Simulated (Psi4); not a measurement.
**As2 (SMILES [As]#[As]) at SVWN5/def2-TZVPPD**

Aim: the energy change on altering one bond length of As2 at SVWN5/def2-TZVPPD, from 2 runs. The job is set up through a Python script.

Program for the calculation: Psi4 1.11.

2 further runs of the same task are left out: 1 that didn't finish, 1 set aside as unsound or not needed.

## (1) The molecule

As2 has 2 atoms, charge 0, and is taken as a singlet. SMILES: `[As]#[As]`. The shape is that of a PBE0-D4/def2-TZVP optimisation.

Bond lengths: As1–As2 2.089 Å.

## (2) Energy and gradient at SVWN5/def2-TZVPPD

File calc.py:

```python
import psi4

psi4.set_memory('2200 MB')
psi4.set_num_threads(1)
psi4.set_output_file('run.log', False)

geom = psi4.geometry("""
0 1
As
As 1 2.08901
symmetry c1
""")

psi4.set_options({
    'basis': 'def2-TZVPPD',
    'puream': True,
    'e_convergence': 1e-09,
    'd_convergence': 1e-08,
    'scf_type': 'pk',
    'dft_radial_points': 99,
    'dft_spherical_points': 590,
})

result, w = psi4.gradient("scf", dft_functional={"name": "SVWN5", "x_functionals": {"LDA_X": {}}, "c_functionals": {"LDA_C_VWN": {}}}, return_wfn=True)
psi4.oeprop(w, "DIPOLE", "LOWDIN_CHARGES", "MAYER_INDICES")
print('gradient / Eh bohr^-1')
print(result.np.round(6))
print(f'energy = {w.energy():.10f} Eh')
```

Command:

```
$ python calc.py
```

run.log:

```text
[...]
  Running in c1 symmetry.
[...]
  Nuclear repulsion =  275.859848645832130
[...]
  Multiplicity = 1
[...]
  Nalpha       = 33
  Nbeta        = 33
[...]
    Number of basis functions: 108
[...]
   @RKS iter   1: -4462.78738362277909   -3.52126e+00   3.67936e-02 ADIIS/DIIS
[...]
   @RKS iter   9: -4465.22646444252405   -2.54659e-11   1.73466e-09 DIIS
[...]
    Orbital Energies [Eh]
    ---------------------
    Doubly Occupied:
       1A   -423.382573     2A   -423.382556     3A    -53.139524
       4A    -53.139458     5A    -47.580916     6A    -47.580916
       7A    -47.580891     8A    -47.580891     9A    -47.578828
      10A    -47.578783    11A     -6.717570    12A     -6.717448
      13A     -4.840547    14A     -4.840547    15A     -4.840446
      16A     -4.840446    17A     -4.836139    18A     -4.834829
      19A     -1.537961    20A     -1.533570    21A     -1.533570
      22A     -1.532907    23A     -1.532906    24A     -1.532772
      25A     -1.532772    26A     -1.527101    27A     -1.527101
      28A     -1.522876    29A     -0.615343    30A     -0.446113
      31A     -0.254626    32A     -0.247445    33A     -0.247445
[...]
  @RKS Final Energy: -4465.22646444252405
   => Energetics <=
    Nuclear Repulsion Energy =            275.8598486458321304
    One-Electron Energy =               -6778.2245107309463492
    Two-Electron Energy =                2196.5994140572383913
    DFT Exchange-Correlation Energy =    -159.4612164146479074
    Empirical Dispersion Energy =           0.0000000000000000
    VV10 Nonlocal Energy =                  0.0000000000000000
    Total Energy =                      -4465.2264644425240476
[...]
  -Total Gradient:
     Atom            X                  Y                   Z
    ------   -----------------  -----------------  -----------------
       1        0.000000000000     0.000000000000     0.001073392219
       2       -0.000000000001    -0.000000000001    -0.001073392217
[...]
 Multipole Moments:
 ------------------------------------------------------------------------------------
     Multipole            Electronic (a.u.)      Nuclear  (a.u.)        Total (a.u.)
 ------------------------------------------------------------------------------------
 L = 1.  Multiply by 2.5417464519 to convert [e a0] to [Debye]
 Dipole X            :          0.0000000            0.0000000            0.0000000
 Dipole Y            :          0.0000000            0.0000000            0.0000000
 Dipole Z            :          0.0000002            0.0000000            0.0000002
 Magnitude           :                                                    0.0000002
[...]
```

The script printed:

```text
gradient / Eh bohr^-1
[[ 0.        0.        0.001073]
 [-0.       -0.       -0.001073]]
energy = -4465.2264644425 Eh
```

Run time: 42 s. Hardware: 1 thread of AMD EPYC 7R43 (Zen 3), shared host; peak memory 0.56 GiB.

## (3) The distorted shape: a single-point energy at SVWN5/def2-TZVPPD

File as2.xyz:

```xyz
2
As2
As     0.000000     0.000000    -0.624210
As     0.000000     0.000000     2.091490
```

File calc.py:

```python
import psi4

psi4.set_memory(2200000000)
psi4.set_num_threads(1)
psi4.core.set_output_file('psi4.out', False)

with open('as2.xyz') as f:
    atoms = ''.join(f.readlines()[2:])
geom = psi4.geometry('0 1\n' + atoms + 'symmetry c1')

psi4.set_options({
    'basis': 'def2-TZVPPD',
    'puream': True,
    'e_convergence': 1e-09,
    'd_convergence': 1e-08,
    'scf_type': 'pk',
    'dft_radial_points': 99,
    'dft_spherical_points': 590,
})

E, wfn = psi4.energy("scf", dft_functional={"name": "SVWN5", "x_functionals": {"LDA_X": {}}, "c_functionals": {"LDA_C_VWN": {}}}, molecule=geom, return_wfn=True)
psi4.oeprop(wfn, "WIBERG_LOWDIN_INDICES", "MAYER_INDICES", "LOWDIN_CHARGES")
print(f'scf energy: {E:.10f} Eh')
for k, v in sorted(psi4.core.scalar_variables().items()):
    print(f'{k:45s} {v:18.10f}')
```

Command:

```
$ python calc.py
```

psi4.out:

```text
[...]
  Running in c1 symmetry.
[...]
  Nuclear repulsion =  212.200899370191820
[...]
  Multiplicity = 1
[...]
  Nalpha       = 33
  Nbeta        = 33
[...]
    Number of basis functions: 108
[...]
   @RKS iter   1: -4462.75317847176484   -3.96568e+00   3.65193e-02 ADIIS/DIIS
[...]
   @RKS iter  11: -4465.13705550227678   -1.09139e-11   1.64275e-11 DIIS
[...]
    Orbital Energies [Eh]
    ---------------------
    Doubly Occupied:
       1A   -423.404933     2A   -423.404929     3A    -53.159045
       4A    -53.159031     5A    -47.600402     6A    -47.600402
       7A    -47.600388     8A    -47.600388     9A    -47.599704
      10A    -47.599668    11A     -6.734841    12A     -6.734828
      13A     -4.856957    14A     -4.856957    15A     -4.856956
      16A     -4.856956    17A     -4.854226    18A     -4.854198
      19A     -1.548883    20A     -1.548882    21A     -1.548843
      22A     -1.548842    23A     -1.546980    24A     -1.546980
      25A     -1.546937    26A     -1.546544    27A     -1.546544
      28A     -1.545472    29A     -0.551012    30A     -0.491630
      31A     -0.246562    32A     -0.216817    33A     -0.216817
[...]
  @RKS Final Energy: -4465.13705550227678
   => Energetics <=
    Nuclear Repulsion Energy =            212.2008993701918200
    One-Electron Energy =               -6650.0176233459787909
    Two-Electron Energy =                2131.9666936768644518
    DFT Exchange-Correlation Energy =    -159.2870252033540339
    Empirical Dispersion Energy =           0.0000000000000000
    VV10 Nonlocal Energy =                  0.0000000000000000
    Total Energy =                      -4465.1370555022767803
[...]
 Multipole Moments:
 ------------------------------------------------------------------------------------
     Multipole            Electronic (a.u.)      Nuclear  (a.u.)        Total (a.u.)
 ------------------------------------------------------------------------------------
 L = 1.  Multiply by 2.5417464519 to convert [e a0] to [Debye]
 Dipole X            :         -0.0000000            0.0000000           -0.0000000
 Dipole Y            :         -0.0000000            0.0000000           -0.0000000
 Dipole Z            :          0.0000000           -0.0000000            0.0000000
 Magnitude           :                                                    0.0000000
[...]
```

On the terminal:

```text
scf energy: -4465.1370555023 Eh
CURRENT ENERGY                                  -4465.1370555023
CURRENT REFERENCE ENERGY                        -4465.1370555023
DD SOLVATION ENERGY                                 0.0000000000
DFT FUNCTIONAL TOTAL ENERGY                     -4465.1370555023
DFT TOTAL ENERGY                                -4465.1370555023
DFT VV10 ENERGY                                     0.0000000000
DFT XC ENERGY                                    -159.2870252034
GRID ELECTRONS ALPHA                               32.9999994489
GRID ELECTRONS BETA                                32.9999994489
GRID ELECTRONS TOTAL                               65.9999988979
NUCLEAR REPULSION ENERGY                          212.2008993702
ONE-ELECTRON ENERGY                             -6650.0176233460
PCM POLARIZATION ENERGY                             0.0000000000
PE ENERGY                                           0.0000000000
SCF ITERATION ENERGY                            -4465.1370555023
SCF ITERATIONS                                     11.0000000000
SCF TOTAL ENERGY                                -4465.1370555023
TWO-ELECTRON ENERGY                              2131.9666936769
XC GRID RADIAL POINTS                              99.0000000000
XC GRID SPHERICAL POINTS                          590.0000000000
XC GRID TOTAL POINTS                           109238.0000000000
```

It took 14 s on 1 thread of AMD EPYC 7R43 (Zen 3), shared host; peak memory 0.56 GiB.

## (4) What came out

Level: SVWN5/def2-TZVPPD.

| quantity | value |
| --- | --- |
| first shape: total energy | -4465.22646 Eh |
| first shape: dipole moment | 0.00 D |
| first shape: HOMO energy | -6.73 eV |
| first shape: LUMO energy | -3.56 eV |
| first shape: HOMO–LUMO gap | 3.17 eV |
| first shape: largest force on an atom | 0.055 eV/Å |
| distorted shape: total energy | -4465.13706 Eh |
| distorted shape: dipole moment | 0.00 D |
| distorted shape: HOMO energy | -5.90 eV |
| distorted shape: LUMO energy | -4.57 eV |
| distorted shape: HOMO–LUMO gap | 1.32 eV |
| energy change with the As1–As2 bond stretched from 2.089 to 2.716 Å | 2.433 eV |

What this shows: With the As1–As2 bond stretched from 2.089 to 2.716 Å the energy rises by 2.43 eV (56 kcal/mol). The first shape isn't relaxed at this level, so the change isn't measured from a minimum.
